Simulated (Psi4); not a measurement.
# CHClI (SMILES Cl[CH]I) at UB3LYP/def2-QZVPPD (density fitting, core potential, sweep point 7)

What is the vertical ionisation energy of CHClI at UB3LYP/def2-QZVPPD (density fitting, core potential, sweep point 7)? 

The calculation is run with Psi4 1.11.

### 1 Starting point

CHClI: 4 atoms, total charge 0, spin state doublet. SMILES: `Cl[CH]I`. Geometry: relaxed at PBE0-D4/def2-TZVP.

Bond lengths: Cl1–C2 1.686 Å, C2–I3 2.044 Å, C2–H4 1.081 Å. Angles: Cl1–C2–I3 121.3°, Cl1–C2–H4 117.2°, I3–C2–H4 117.7°.

### 2 A single-point energy at UB3LYP/def2-QZVPPD (density fitting, core potential, sweep point 7)

The input, input.in:

```
memory 1600 MB

molecule system {
  0 2
  Cl    -1.529900     0.107400    -0.630600
  C      0.011600     0.214700     0.044300
  I      0.942400    -1.424700     0.835400
  H      0.631300     1.042400    -0.269500
  symmetry c1
}

set basis def2-QZVPPD
set reference uks
set puream true
set scf_type df
set dft_radial_points 99
set dft_spherical_points 590
set maxiter 150

e_tot, wfn = energy("b3lyp", return_wfn=True)
print_variables()
```

Command:

```sh
$ psi4 input.in input.out -n 1
```

input.out:

```text
[...]
    !!!  WARNING: ECP capability is in beta. Please check occupations closely.  !!!
[...]
  Running in c1 symmetry.
[...]
  Nuclear repulsion =  151.461233848312105
[...]
  Multiplicity = 2
[...]
  Nalpha       = 25
  Nbeta        = 24
[...]
    Number of basis functions: 266
[...]
   @DF-UKS iter   1:  -794.09868441220101    3.80801e-01   7.76029e-03 ADIIS/DIIS
[...]
   @DF-UKS iter  12:  -796.70860777247287   -2.65062e-07   6.47830e-07 DIIS
[...]
   @S^2 Observed:                7.558404541E-01
[...]
    Orbital Energies [Eh]
    ---------------------
    Alpha Occupied:
       1A   -101.559547     2A    -10.277111     3A     -9.490162
       4A     -7.251561     5A     -7.245425     6A     -7.243170
       7A     -6.863650     8A     -4.887612     9A     -4.877565
      10A     -4.876121    11A     -1.936488    12A     -1.933039
      13A     -1.931939    14A     -1.923184    15A     -1.923145
      16A     -0.903128    17A     -0.749437    18A     -0.628948
      19A     -0.480188    20A     -0.431054    21A     -0.405064
      22A     -0.328139    23A     -0.306270    24A     -0.283660
      25A     -0.217200
    Alpha Virtual:
[...]
  @DF-UKS Final Energy:  -796.70860777247287
   => Energetics <=
    Nuclear Repulsion Energy =            151.4612338483121050
    One-Electron Energy =               -1506.5320289196088197
    Two-Electron Energy =                 603.8748399719681856
    DFT Exchange-Correlation Energy =     -45.5126526731443448
    Empirical Dispersion Energy =           0.0000000000000000
    VV10 Nonlocal Energy =                  0.0000000000000000
    Total Energy =                       -796.7086077724728739
[...]
 Multipole Moments:
 ------------------------------------------------------------------------------------
     Multipole            Electronic (a.u.)      Nuclear  (a.u.)        Total (a.u.)
 ------------------------------------------------------------------------------------
 L = 1.  Multiply by 2.5417464519 to convert [e a0] to [Debye]
 Dipole X            :         38.9599070          -38.7093532            0.2505537
 Dipole Y            :        -32.2460896           32.3691052            0.1230156
 Dipole Z            :         25.3513420          -25.3938053           -0.0424633
 Magnitude           :                                                    0.2823351
[...]
```

Run time: 38 s. Hardware: 1 thread of Intel Xeon 6975P-C (Granite Rapids), shared host; peak memory 1.2 GiB.

### 3 The singlet cation

The input, job.inp:

```
memory 1.6 GB

molecule system {
  1 1
  Cl    -1.529900     0.107400    -0.630600
  C      0.011600     0.214700     0.044300
  I      0.942400    -1.424700     0.835400
  H      0.631300     1.042400    -0.269500
  symmetry c1
}

set reference rks
set puream true
set scf_type df
set dft_radial_points 99
set dft_spherical_points 590

e, wfn = energy("b3lyp/def2-QZVPPD", return_wfn=True)
print_variables()
```

Command:

```sh
$ psi4 job.inp job.out -n 1
```

job.out:

```text
[...]
    !!!  WARNING: ECP capability is in beta. Please check occupations closely.  !!!
[...]
  Running in c1 symmetry.
[...]
  Nuclear repulsion =  151.461233848312105
[...]
  Multiplicity = 1
[...]
  Nalpha       = 24
  Nbeta        = 24
[...]
    Number of basis functions: 266
[...]
   @DF-RKS iter   1:  -793.46556952714991    1.01392e+00   8.17419e-03 ADIIS/DIIS
[...]
   @DF-RKS iter  11:  -796.40838563695036   -1.50086e-07   7.75977e-07 DIIS
[...]
    Orbital Energies [Eh]
    ---------------------
    Doubly Occupied:
       1A   -101.811372     2A    -10.572219     3A     -9.739718
       4A     -7.501554     5A     -7.495669     6A     -7.491296
       7A     -7.109503     8A     -5.133640     9A     -5.125901
      10A     -5.118873    11A     -2.182844    12A     -2.180812
      13A     -2.175040    14A     -2.168284    15A     -2.167476
      16A     -1.143564    17A     -0.986554    18A     -0.865285
      19A     -0.721820    20A     -0.669559    21A     -0.626202
      22A     -0.557189    23A     -0.524954    24A     -0.505143
[...]
  @DF-RKS Final Energy:  -796.40838563695036
   => Energetics <=
    Nuclear Repulsion Energy =            151.4612338483121050
    One-Electron Energy =               -1494.5342962581496522
    Two-Electron Energy =                 591.9022610298686686
    DFT Exchange-Correlation Energy =     -45.2375842569814068
    Empirical Dispersion Energy =           0.0000000000000000
    VV10 Nonlocal Energy =                  0.0000000000000000
    Total Energy =                       -796.4083856369503565
[...]
 Multipole Moments:
 ------------------------------------------------------------------------------------
     Multipole            Electronic (a.u.)      Nuclear  (a.u.)        Total (a.u.)
 ------------------------------------------------------------------------------------
 L = 1.  Multiply by 2.5417464519 to convert [e a0] to [Debye]
 Dipole X            :         38.3204314          -38.7093532           -0.3889218
 Dipole Y            :        -31.4582840           32.3691052            0.9108212
 Dipole Z            :         24.8696525          -25.3938053           -0.5241529
 Magnitude           :                                                    1.1205318
[...]
```

Wall time 22 s (1 thread of Intel Xeon 6975P-C (Granite Rapids), shared host); peak memory 1.2 GiB.

### 4 Results

Level: UB3LYP/def2-QZVPPD (density fitting, core potential, sweep point 7).

```
                                          quantity          value
                       doublet CHClI: total energy  -796.70861 Eh
                      doublet CHClI: dipole moment         0.72 D
 doublet CHClI: HOMO energy (highest over α and β)       -5.91 eV
  doublet CHClI: LUMO energy (lowest over α and β)       -2.65 eV
                               doublet CHClI: ⟨S²⟩          0.756
                      singlet cation: total energy  -796.40839 Eh
                       singlet cation: HOMO energy      -13.75 eV
                       singlet cation: LUMO energy      -10.35 eV
                     singlet cation: HOMO–LUMO gap        3.39 eV
vertical ionisation energy (to the singlet cation)       8.169 eV
```

**Reading.** The vertical ionisation energy comes to 8.17 eV (788 kJ/mol). Only the singlet of the ionised species was computed; a triplet could lie lower.
